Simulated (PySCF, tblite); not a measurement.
# Cl₃GeH₃HfO₄, a small molecule taken as a stand-in for a surface group (oxygen-backed Ge): NMR shifts, core binding energies and electronic excitations, part 2 of 2

tblite 0.8.0 and PySCF 2.14.0. Atoms count from 0, parts from 1. The steps go on from the part before.

## (5) Core-electron binding energies: SCAN, X2C

Job settings and geometry (Å):

```
{"job": {"kind": "xps", "holes": 5}, "charge": 0, "multiplicity": 1}
O      2.410733     0.023476    -1.303847
Ge     1.245602     0.311896    -0.053712
O      0.184613    -1.132669     0.268341
O      2.153280     0.789560     1.345529
O     -0.209972     1.201749    -0.437557
Hf    -1.805548     0.052902    -0.139300
Cl    -2.234353    -1.559045    -1.810073
Cl    -3.449074     1.672788    -0.563219
Cl    -2.317296    -0.514379     2.101266
H      2.010493    -0.161125    -2.162311
H      0.441307    -1.926057     0.751808
H      1.608906     1.213358     2.020441
```

Level: delta-SCF UKS SCAN, pcX-2 on the ionised atom, pcseg-1 elsewhere (x2c-SVPall past Kr), spin-free X2C.

Output:

```text
ground state, core basis on atom 0 (O), 249 functions
  cycle   1  E = -18861.05193414  |g| = 1.49e+00
  cycle   2  E = -18857.33110650  |g| = 4.50e+00
  cycle   3  E = -18861.32603832  |g| = 8.51e-01
  cycle   4  E = -18861.44807329  |g| = 4.60e-01
  cycle   5  E = -18861.48815128  |g| = 1.23e-01
  cycle   6  E = -18861.49144129  |g| = 5.16e-02
  cycle   7  E = -18861.49192284  |g| = 2.13e-02
  cycle   8  E = -18861.49204660  |g| = 4.86e-03
  cycle   9  E = -18861.49204124  |g| = 2.59e-03
  cycle  10  E = -18861.49204729  |g| = 7.21e-04
  cycle  11  E = -18861.49204278  |g| = 1.19e-04
  E(ground) = -18861.92490454 Eh
hole in O 1s of atom 0
  cycle   1  E = -18840.83019333  |g| = 2.22e+00
  cycle   2  E = -18835.81097061  |g| = 2.98e+00
  cycle   3  E = -18837.69236248  |g| = 2.23e+00
  cycle   4  E = -18841.06305248  |g| = 1.09e+00
  cycle   5  E = -18841.56578107  |g| = 4.43e-01
  cycle   6  E = -18841.61245039  |g| = 3.06e-01
  cycle   7  E = -18841.65331153  |g| = 1.04e-01
  cycle   8  E = -18841.65791304  |g| = 2.50e-02
  cycle   9  E = -18841.65804393  |g| = 2.00e-02
  cycle  10  E = -18841.65820007  |g| = 4.95e-03
  cycle  11  E = -18841.65821769  |g| = 1.95e-03
  cycle  12  E = -18841.65821214  |g| = 8.96e-04
  cycle  13  E = -18841.65821748  |g| = 3.12e-04
  E(ion) = -18842.09275432 Eh   <S^2> = 0.7627   hole on atom = 1.000   binding energy = 539.660 eV
ground state, core basis on atom 2 (O), 249 functions
  cycle   1  E = -18861.48891566  |g| = 1.39e-01
  cycle   2  E = -18861.48127285  |g| = 2.26e-01
  cycle   3  E = -18861.49060617  |g| = 4.25e-02
  cycle   4  E = -18861.49082070  |g| = 2.37e-02
  cycle   5  E = -18861.49096138  |g| = 3.32e-03
  cycle   6  E = -18861.49097207  |g| = 1.29e-03
  cycle   7  E = -18861.49095903  |g| = 3.54e-04
  E(ground) = -18861.92276196 Eh
hole in O 1s of atom 2
  cycle   1  E = -18840.81790733  |g| = 2.23e+00
  cycle   2  E = -18837.55223725  |g| = 2.94e+00
  cycle   3  E = -18841.12744446  |g| = 9.32e-01
  cycle   4  E = -18841.40989119  |g| = 7.23e-01
  cycle   5  E = -18841.61019176  |g| = 2.88e-01
  cycle   6  E = -18841.64443053  |g| = 1.40e-01
  cycle   7  E = -18841.65346008  |g| = 4.72e-02
  cycle   8  E = -18841.65441979  |g| = 1.57e-02
  cycle   9  E = -18841.65450705  |g| = 7.22e-03
  cycle  10  E = -18841.65452918  |g| = 2.84e-03
  cycle  11  E = -18841.65453527  |g| = 1.40e-03
  cycle  12  E = -18841.65453263  |g| = 4.74e-04
  E(ion) = -18842.08784701 Eh   <S^2> = 0.7627   hole on atom = 1.000   binding energy = 539.736 eV
ground state, core basis on atom 3 (O), 249 functions
  cycle   1  E = -18861.49081334  |g| = 1.35e-01
  cycle   2  E = -18861.48461722  |g| = 2.07e-01
  cycle   3  E = -18861.49232296  |g| = 4.33e-02
  cycle   4  E = -18861.49258526  |g| = 2.05e-02
  cycle   5  E = -18861.49267781  |g| = 4.70e-03
  cycle   6  E = -18861.49268315  |g| = 1.74e-03
  cycle   7  E = -18861.49268148  |g| = 3.79e-04
  E(ground) = -18861.92482612 Eh
hole in O 1s of atom 3
  cycle   1  E = -18840.83263589  |g| = 2.22e+00
  cycle   2  E = -18835.86781081  |g| = 2.98e+00
  cycle   3  E = -18837.58053849  |g| = 2.23e+00
  cycle   4  E = -18841.04205111  |g| = 1.12e+00
  cycle   5  E = -18841.57702354  |g| = 4.16e-01
  cycle   6  E = -18841.61244671  |g| = 3.10e-01
  cycle   7  E = -18841.65499338  |g| = 1.04e-01
  cycle   8  E = -18841.65946926  |g| = 2.59e-02
  cycle   9  E = -18841.65961398  |g| = 2.11e-02
  cycle  10  E = -18841.65980093  |g| = 4.65e-03
  cycle  11  E = -18841.65981263  |g| = 1.94e-03
  cycle  12  E = -18841.65980870  |g| = 7.51e-04
  cycle  13  E = -18841.65980950  |g| = 3.29e-04
  E(ion) = -18842.09300936 Eh   <S^2> = 0.7625   hole on atom = 1.000   binding energy = 539.651 eV
ground state, core basis on atom 4 (O), 249 functions
  cycle   1  E = -18861.49191292  |g| = 1.51e-01
  cycle   2  E = -18861.47743687  |g| = 2.99e-01
  cycle   3  E = -18861.49399486  |g| = 5.87e-02
  cycle   4  E = -18861.49425870  |g| = 4.62e-02
  cycle   5  E = -18861.49464552  |g| = 5.15e-03
  cycle   6  E = -18861.49465695  |g| = 2.52e-03
  cycle   7  E = -18861.49465852  |g| = 4.92e-04
  E(ground) = -18861.92596107 Eh
hole in O 1s of atom 4
  cycle   1  E = -18840.85492310  |g| = 2.25e+00
  cycle   2  E = -18839.77586836  |g| = 2.52e+00
  cycle   3  E = -18841.34246216  |g| = 8.46e-01
  cycle   4  E = -18841.28305722  |g| = 9.53e-01
  cycle   5  E = -18841.70326575  |g| = 2.15e-01
  cycle   6  E = -18841.71261825  |g| = 1.46e-01
  cycle   7  E = -18841.72334506  |g| = 3.06e-02
  cycle   8  E = -18841.72364890  |g| = 1.38e-02
  cycle   9  E = -18841.72373422  |g| = 3.38e-03
  cycle  10  E = -18841.72375146  |g| = 1.19e-03
  cycle  11  E = -18841.72374466  |g| = 3.71e-04
  E(ion) = -18842.15584328 Eh   <S^2> = 0.7649   hole on atom = 1.000   binding energy = 537.972 eV
ground state, core basis on atom 6 (Cl), 260 functions
  cycle   1  E = -18861.64162288  |g| = 5.04e-01
  cycle   2  E = -18861.62239018  |g| = 3.40e-01
  cycle   3  E = -18861.59115103  |g| = 5.18e-01
  cycle   4  E = -18861.64525948  |g| = 2.84e-02
  cycle   5  E = -18861.64539306  |g| = 1.61e-02
  cycle   6  E = -18861.64543757  |g| = 3.74e-03
  cycle   7  E = -18861.64544324  |g| = 1.02e-03
  cycle   8  E = -18861.64544427  |g| = 2.61e-04
  E(ground) = -18862.06244444 Eh
hole in Cl 2p of atom 6
  cycle   1  E = -18853.57819006  |g| = 1.72e+00
  cycle   2  E = -18853.56188335  |g| = 1.29e+00
  cycle   3  E = -18853.86490800  |g| = 5.76e-01
  cycle   4  E = -18854.00987215  |g| = 3.36e-01
  cycle   5  E = -18854.05436098  |g| = 1.15e-01
  cycle   6  E = -18854.05931502  |g| = 6.65e-02
  cycle   7  E = -18854.06118307  |g| = 1.78e-02
  cycle   8  E = -18854.06131106  |g| = 7.28e-03
  cycle   9  E = -18854.06133505  |g| = 1.76e-03
  cycle  10  E = -18854.06133445  |g| = 4.55e-04
  E(ion) = -18854.48864721 Eh   <S^2> = 0.7518   hole on atom = 1.001   binding energy = 206.094 eV
  2p3/2 = 205.515 eV   2p1/2 = 207.168 eV
```

Wall time 72 s (1 thread of Arm Neoverse V2, shared host); peak memory 1.1 GiB.

Atoms past Kr, which the light-atom basis doesn't hold, take an all-electron relativistic set.

Binding energies by hole, beside the orbital energy of the ground state; the difference holds orbital relaxation and, for a density functional, its self-interaction error:

```csv
hole,stands for,environment,ΔSCF (eV; 2p as the shell's mean),−ε (eV),⟨S²⟩
O1s on O0,O0,"oxygen bonded to Ge, H",539.66,518.2,0.763
O1s on O2,O2,"oxygen bonded to Ge, Hf, H",539.74,518.5,0.763
O1s on O3,O3,"oxygen bonded to Ge, H",539.65,518.2,0.763
O1s on O4,O4,"oxygen bonded to Ge, Hf",537.97,517.6,0.765
Cl2p on Cl6,Cl6,chlorine bonded to Hf,206.07,193.5,0.752
```

With the spin-orbit splitting: Cl6 2p3/2 205.51, 2p1/2 207.17 eV. The table gives each 2p level as the mean over the whole 2p shell (two parts 2p3/2, one part 2p1/2), which differs a little from the single hole in the log.

## (6) Ultraviolet spectrum: CAM-B3LYP/def2-SVPD

The job, as its differences from that of step 5:

```diff
@@ -1,2 +1,2 @@
-{"job": {"kind": "xps", "holes": 5}, "charge": 0, "multiplicity": 1}
+{"job": {"kind": "uv", "xc": "CAM-B3LYP", "basis": "def2-SVPD", "nstates": 6, "ntriplets": 2, "ip": true}, "charge": 0, "multiplicity": 1}
 O      2.410733     0.023476    -1.303847
```

Level: TDDFT CAM-B3LYP/def2-SVPD, vertical, gas phase, core orbitals frozen in the response.

Output:

```text
coarse grid: 63344 points
cycle   1  E = -3807.5423899790  dE = -1.249e+01  |g| = 1.387e+00  |ddm| = 9.487e+00
cycle   2  E = -3807.3180316633  dE =  2.244e-01  |g| = 1.821e+00  |ddm| = 3.904e+00
cycle   3  E = -3807.8981990114  dE = -5.802e-01  |g| = 2.175e-01  |ddm| = 2.014e+00
cycle   4  E = -3807.9057155405  dE = -7.517e-03  |g| = 1.043e-01  |ddm| = 3.263e-01
cycle   5  E = -3807.9076736417  dE = -1.958e-03  |g| = 2.042e-02  |ddm| = 1.080e-01
cycle   6  E = -3807.9077613840  dE = -8.774e-05  |g| = 3.042e-03  |ddm| = 3.062e-02
cycle   7  E = -3807.9077639566  dE = -2.573e-06  |g| = 1.445e-03  |ddm| = 7.203e-03
final grid: 124600 points
cycle   8  E = -3807.9079027502  dE = -7.821e-08  |g| = 1.601e-03  |ddm| = 6.193e-03
cycle   9  E = -3807.9079024283  dE =  3.219e-07  |g| = 1.966e-03  |ddm| = 4.795e-03
cycle  10  E = -3807.9079033225  dE = -8.943e-07  |g| = 1.752e-04  |ddm| = 2.774e-03
cycle  11  E = -3807.9079033275  dE = -4.963e-09  |g| = 3.525e-05  |ddm| = 2.435e-04
cycle  12  E = -3807.9079033278  dE = -2.938e-10  |g| = 2.398e-05  |ddm| = 6.664e-05
converged SCF energy = -3807.9079033278

Static polarisability (au): isotropic 118.732, principal 107.103 119.527 129.566

Singlet excitations
state   eV       nm        f      main configurations
  1   6.1938    200.2   0.00444   H->L+2 0.44, H->L 0.32, H-1->L+1 0.15
  2   6.2671    197.8   0.00727   H->L+1 0.54, H-1->L+2 0.20, H-1->L 0.15
  3   6.2835    197.3   0.01194   H-1->L+1 0.71
  4   6.5543    189.2   0.04442   H-1->L+2 0.25, H->L+1 0.23, H-1->L 0.21
  5   6.6144    187.4   0.00438   H-2->L+1 0.80
  6   6.6292    187.0   0.00787   H-2->L+2 0.33, H-2->L 0.31, H-3->L+1 0.21

Triplet excitations (Tamm-Dancoff, eV): 5.8417 5.9587
Vertical ionisation energy (delta-SCF) = 11.1348 eV
Vertical electron affinity (delta-SCF) = 0.3202 eV
```

Wall time 8.8 min (1 thread of Arm Neoverse V2, shared host); peak memory 1.9 GiB.

The orbitals next to the gap, with their largest atomic shares:

```csv
orbital,eV,atoms
HOMO−3,-11.02,"Cl7 28 %, Cl8 26 %, Cl6 25 %"
HOMO−2,-10.77,"Cl6 46 %, Cl8 43 %, Hf5 5 %"
HOMO−1,-10.48,"Cl7 55 %, Cl6 20 %, Cl8 17 %"
HOMO,-10.32,"Cl7 50 %, Cl8 24 %, Cl6 21 %"
LUMO,-0.86,"Hf5 28 %, Ge1 20 %, O0 9 %"
LUMO+1,-0.60,"Hf5 68 %, Cl7 11 %, Cl8 8 %"
LUMO+2,-0.51,"Hf5 52 %, Ge1 8 %, Cl6 7 %"
```

With each of the 6 states as a Gaussian band of 0.4 eV half-width at 1/e, the curve within the window shown has maxima at 191 nm (ε 2,900) L/(mol cm). Beyond the last state computed it falls off for lack of states. The curve at chosen wavelengths:

```json
{"nm": "179", "ε (L/mol/cm)": "1085"}
{"nm": "181", "ε (L/mol/cm)": "1499"}
{"nm": "182", "ε (L/mol/cm)": "1715"}
{"nm": "184", "ε (L/mol/cm)": "2133"}
{"nm": "186", "ε (L/mol/cm)": "2491"}
{"nm": "187", "ε (L/mol/cm)": "2634"}
{"nm": "189", "ε (L/mol/cm)": "2827"}
{"nm": "191", "ε (L/mol/cm)": "2887"}
{"nm": "192", "ε (L/mol/cm)": "2867"}
{"nm": "194", "ε (L/mol/cm)": "2740"}
{"nm": "196", "ε (L/mol/cm)": "2519"}
{"nm": "197", "ε (L/mol/cm)": "2382"}
{"nm": "199", "ε (L/mol/cm)": "2078"}
{"nm": "201", "ε (L/mol/cm)": "1757"}
{"nm": "203", "ε (L/mol/cm)": "1442"}
{"nm": "204", "ε (L/mol/cm)": "1293"}
{"nm": "206", "ε (L/mol/cm)": "1019"}
{"nm": "208", "ε (L/mol/cm)": "782"}
{"nm": "209", "ε (L/mol/cm)": "679"}
{"nm": "211", "ε (L/mol/cm)": "502"}
{"nm": "213", "ε (L/mol/cm)": "362"}
{"nm": "214", "ε (L/mol/cm)": "305"}
{"nm": "216", "ε (L/mol/cm)": "213"}
{"nm": "218", "ε (L/mol/cm)": "145"}
{"nm": "219", "ε (L/mol/cm)": "119"}
{"nm": "221", "ε (L/mol/cm)": "78"}
```

Ground-state properties from the same run:

```csv
property,computed
dipole moment (D),3.88
polarisability (Å³),17.59
HOMO–LUMO gap (eV),9.45
−ε(HOMO) (eV),10.32
```

## (7) Outcome

This closing draws on all 2 parts.

| quantity | value |
| --- | --- |
| point group | C1 |
| rotational constants (main isotopes) | 0.84, 0.35, 0.32 GHz |
| $^{1}$H shifts against TMS (PBE0/def2-SVP+pcSseg-1) | 3.16, 2.20, 2.12 ppm |
| $^{17}$O shifts against H2O (PBE0/def2-SVP+pcSseg-1) | 317.5, 93.8, 51.5, 49.7 ppm |
| $^{73}$Ge shifts against GeMe4 (PBE0/def2-SVP+pcSseg-1) | -39 ppm |
| $^{35}$Cl shifts against HCl (PBE0/def2-SVP+pcSseg-1) | 468, 401, 390 ppm |
| surface potential, least and greatest | -0.84 V and 3.12 V |
| O1s binding energies, SCAN/pcX-2 | O2 539.74, O0 539.66, O3 539.65, O4 537.97 eV |
| Cl2p binding energies, SCAN/pcX-2 (standing for 1 of 3 atoms) | Cl6 206.07 eV |
| lowest singlet (CAM-B3LYP/def2-SVPD) | 6.19 eV (200 nm), f = 0.004 |
| brightest single state of those computed | state 4, 6.55 eV, f = 0.044 |
| lowest triplet | 5.84 eV |
| vertical ionisation energy (ΔSCF) | 11.13 eV |
| vertical electron affinity (ΔSCF) | 0.32 eV |

On relaxing, metal atoms bound new neighbours (O2–Hf5). The optimisation took 24 steps and gained 1.252 eV; among the close pairs (by a distance rule), Ge1–Hf5 changed most, from 2.775 to 3.063 Å (PBE0/def2-SVP). No frequency check was run at this level, so the end point may be a saddle. At PBE0/def2-SVP+pcSseg-1: The largest span, 814 ppm, is at Cl7, where the paramagnetic term is -674 ppm. At PBE0/def2-SVP+pcSseg-1, counted by nearest atom on the grid, the HOMO lies on Cl7 51 %; Cl6, Cl8 about 23 % each, the LUMO on Hf5 53 %; Ge1 8 %. The O1s levels kept as sound span 1.76 eV, from O4 (oxygen bonded to Ge, Hf) up to O2 (oxygen bonded to Ge, Hf, H). The first singlet state (HOMO→LUMO+2 0.44, HOMO→LUMO 0.32) lies at 6.19 eV and is weak; of the 6 states computed, the strongest absorption comes from state 4 at 6.55 eV. The lowest triplet lies 0.35 eV below the lowest singlet (triplets in Tamm-Dancoff, singlets in full TDDFT). Spin-orbit coupling, left out, mixes singlets and triplets in elements this heavy. The orbital energy would give 10.32 eV for ionisation, ΔSCF gives 11.13 eV. Spin-orbit coupling is left out, which matters for shieldings and couplings at and beside the heavy atoms. A capped cluster stands for the solid here, so long-range fields and strain are missing, and bands or shifts of the capping hydrogens have no counterpart in it.
